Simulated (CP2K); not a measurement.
# CH3BrFInO (SMILES C[O][In]([F])[Br]): PM6

What is the vertical singlet–triplet gap of CH3BrFInO at PM6? 

The calculation is run with CP2K 2026.2.

5 further runs of the same task are left out: 2 that didn't finish, 3 set aside as unsound or not needed.

**1. The system as given**

The species is CH3BrFInO (8 atoms), meant as a singlet with charge 0. SMILES: `C[O][In]([F])[Br]`. Geometry: a GFN2-xTB relaxation, a rough one for these elements and not checked as a minimum. This is one conformer, not always the lowest.

Bond lengths: C1–O2 1.402 Å, O2–In3 2.007 Å, In3–F4 1.992 Å, In3–Br5 2.475 Å, C1–H6 1.095 Å, C1–H7 1.097 Å, C1–H8 1.095 Å. Angles: C1–O2–In3 120.4°, O2–In3–F4 109.5°, O2–In3–Br5 126.2°, F4–In3–Br5 124.2°, O2–C1–H6 106.0°, O2–C1–H7 112.9°, O2–C1–H8 111.2°, H6–C1–H7 108.0°, H6–C1–H8 109.5°, H7–C1–H8 109.1°.

**2. A single-point energy at PM6**

Input file calc.inp:

```
&GLOBAL
  PROJECT calc
  RUN_TYPE ENERGY
  PRINT_LEVEL MEDIUM
&END GLOBAL

&FORCE_EVAL
  METHOD Quickstep
  &DFT
    CHARGE 0
    MULTIPLICITY 1
    &QS
      METHOD PM6
      EPS_DEFAULT 1.0E-10
      &SE
        &COULOMB
          CUTOFF [angstrom] 50
          RC_RANGE [angstrom] 0
        &END COULOMB
        &EXCHANGE
          CUTOFF [angstrom] 50
          RC_RANGE [angstrom] 0
        &END EXCHANGE
      &END SE
    &END QS
    &POISSON
      PERIODIC NONE
      POISSON_SOLVER ANALYTIC
    &END POISSON
    &SCF
      SCF_GUESS ATOMIC
      EPS_SCF 1.0E-06
      MAX_SCF 80
      ADDED_MOS 2
      &DIAGONALIZATION
        ALGORITHM STANDARD
      &END DIAGONALIZATION
      &MIXING
        METHOD DIRECT_P_MIXING
        ALPHA 0.4
      &END MIXING
    &END SCF
    &PRINT
      &MOMENTS
        PERIODIC F
        REFERENCE COM
        MAX_MOMENT 1
      &END MOMENTS
      &MO ON
        ENERGIES T
        OCCUPATION_NUMBERS T
        NDIGITS 6
        &EACH
          QS_SCF 0
        &END EACH
        ADD_LAST NUMERIC
      &END MO
      &HIRSHFELD OFF
      &END HIRSHFELD
    &END PRINT
  &END DFT
  &SUBSYS
    &CELL
      ABC [angstrom] 18 20.2 21
      PERIODIC NONE
    &END CELL
    &COORD
      C     -0.311440    -0.563570     1.230960
      O     -0.097400     0.675210     0.609690
      In     0.314570     0.770370    -1.352040
      F      0.671660    -1.062720    -2.045370
      Br     0.504210     2.832410    -2.708010
      H     -0.036470    -0.425260     2.281790
      H      0.317640    -1.362620     0.818720
      H     -1.362790    -0.863820     1.164260
    &END COORD
    &TOPOLOGY
      &CENTER_COORDINATES
      &END CENTER_COORDINATES
    &END TOPOLOGY
  &END SUBSYS
&END FORCE_EVAL
```

Run with:

```
$ OMP_NUM_THREADS=1 cp2k.psmp calc.inp > calc.out
```

The program printed:

```text
CP2K| version string:                                       CP2K version 2026.2
[...]
 GLOBAL| Method name                                                        CP2K
[...]
 GLOBAL| Run type                                                         ENERGY
[...]
                             - Atoms:                                          8
[...]
                             - Spherical basis functions:                     28
[...]
 Number of electrons:                                                         30
[...]
     1 P_Mix/Diag. 0.40E+00    0.0     0.80232679       -39.6743171407 -3.97E+01
[...]
    20 DIIS/Diag.  0.17E-06    0.0     0.00000069       -44.4647937293 -3.20E-12
  *** SCF run converged in    20 steps ***
  Core-core repulsion energy [eV]:                           1687.33581691767199
  Core Hamiltonian energy [eV]:                             -1997.23260615022718
  Two-electron integral energy [eV]:                        -1800.10356207468658
  Electronic energy [eV]:                                   -2897.28438718757070
  Total energy [eV]:                                        -1209.94857026989848
  Atomic reference energy [eV]:                              1205.05972257260464
  Heat of formation [kcal/mol]:                              -112.73951509864079
[...]
 SE_DIPOLE| Moment [Debye]          0.48049166       0.32712877      -0.57525112
 SE_DIPOLE| Derivative [a.u.]       0.00000000       0.00000000       0.00000000
 ENERGY| Total FORCE_EVAL ( QS ) energy [hartree]            -44.464793729274966
[...]
```

Wall time 0.46 s (1 thread of Arm Neoverse N1, shared host); peak memory 0.14 GiB.

**3. The triplet at the same level**

Input file job.inp:

```
&GLOBAL
   PROJECT job
   RUN_TYPE ENERGY
   PRINT_LEVEL MEDIUM
&END GLOBAL

&FORCE_EVAL
   METHOD QS
   &DFT
      CHARGE 0
      MULTIPLICITY 3
      SPIN_POLARIZED T
      &QS
         METHOD PM6
         EPS_DEFAULT 1.0E-10
         &SE
            &COULOMB
               CUTOFF [angstrom] 50
               RC_RANGE [angstrom] 0
            &END COULOMB
            &EXCHANGE
               CUTOFF [angstrom] 50
               RC_RANGE [angstrom] 0
            &END EXCHANGE
         &END SE
      &END QS
      # isolated system
      &POISSON
         PERIODIC NONE
         POISSON_SOLVER ANALYTIC
      &END POISSON
      # SCF settings
      &SCF
         SCF_GUESS ATOMIC
         EPS_SCF 1.0E-06
         MAX_SCF 40
         &OT ON
            MINIMIZER DIIS
            PRECONDITIONER FULL_ALL
         &END OT
         &OUTER_SCF
            EPS_SCF 1.0E-06
            MAX_SCF 8
         &END OUTER_SCF
      &END SCF
      &PRINT
         &MOMENTS
            PERIODIC F
            REFERENCE COM
            MAX_MOMENT 1
         &END MOMENTS
         &MO_CUBES
            NLUMO 3
            NHOMO -1
            WRITE_CUBE F
         &END MO_CUBES
         &HIRSHFELD OFF
         &END HIRSHFELD
      &END PRINT
   &END DFT
   &SUBSYS
      &CELL
         ABC [angstrom] 18 20.2 21
         PERIODIC NONE
      &END CELL
      &COORD
         C     -0.311440    -0.563570     1.230960
         O     -0.097400     0.675210     0.609690
         In     0.314570     0.770370    -1.352040
         F      0.671660    -1.062720    -2.045370
         Br     0.504210     2.832410    -2.708010
         H     -0.036470    -0.425260     2.281790
         H      0.317640    -1.362620     0.818720
         H     -1.362790    -0.863820     1.164260
      &END COORD
      &TOPOLOGY
         &CENTER_COORDINATES
         &END CENTER_COORDINATES
      &END TOPOLOGY
   &END SUBSYS
&END FORCE_EVAL
```

Run with:

```
$ OMP_NUM_THREADS=1 cp2k.psmp job.inp > job.out
```

The program printed:

```text
CP2K| version string:                                       CP2K version 2026.2
[...]
 GLOBAL| Method name                                                        CP2K
[...]
 GLOBAL| Run type                                                         ENERGY
[...]
                             - Atoms:                                          8
[...]
                             - Spherical basis functions:                     28
[...]
 Number of electrons:                                                         16
[...]
     1 OT DIIS     0.15E+00    0.0     0.15182823       -40.1336855810 -4.01E+01
[...]
    13 OT DIIS     0.15E+00    0.0     0.00000066       -44.3890309559 -8.77E-10
  *** SCF run converged in    13 steps ***
  Core-core repulsion energy [eV]:                           1687.33581691767199
  Core Hamiltonian energy [eV]:                             -1986.81087379474752
  Two-electron integral energy [eV]:                        -1816.82380697032704
  Electronic energy [eV]:                                   -2895.22277727991104
  Total energy [eV]:                                        -1207.88696036223882
  Atomic reference energy [eV]:                              1205.05972257260464
  Heat of formation [kcal/mol]:                               -65.19765744560979
[...]
 SE_DIPOLE| Moment [Debye]          1.57220503       2.28620361      -5.70887017
 SE_DIPOLE| Derivative [a.u.]       0.00000000       0.00000000       0.00000000
 *** WARNING in qs_scf_post_se.F:140 :: Printing of MO cube files not ***
 *** implemented for Semi-Empirical method.                           ***
 ENERGY| Total FORCE_EVAL ( QS ) energy [hartree]            -44.389030955925136
[...]
```

It took 1.6 s on 1 thread of Arm Neoverse N1, shared host; peak memory 0.14 GiB.

**4. Results**

Level: PM6.

| quantity | value |
| --- | --- |
| singlet: total energy | -44.46479 Eh |
| singlet: dipole moment | 0.82 D |
| singlet: HOMO energy | -10.81 eV |
| singlet: LUMO energy | -2.19 eV |
| singlet: HOMO–LUMO gap | 8.62 eV |
| singlet: heat of formation | -112.7 kcal/mol |
| triplet: total energy | -44.38903 Eh |
| triplet: dipole moment | 6.35 D |
| triplet: heat of formation | -65.2 kcal/mol |
| vertical energy of the triplet above the singlet | 2.062 eV |

At this shape the triplet lies 2.06 eV (199 kJ/mol) above the singlet.
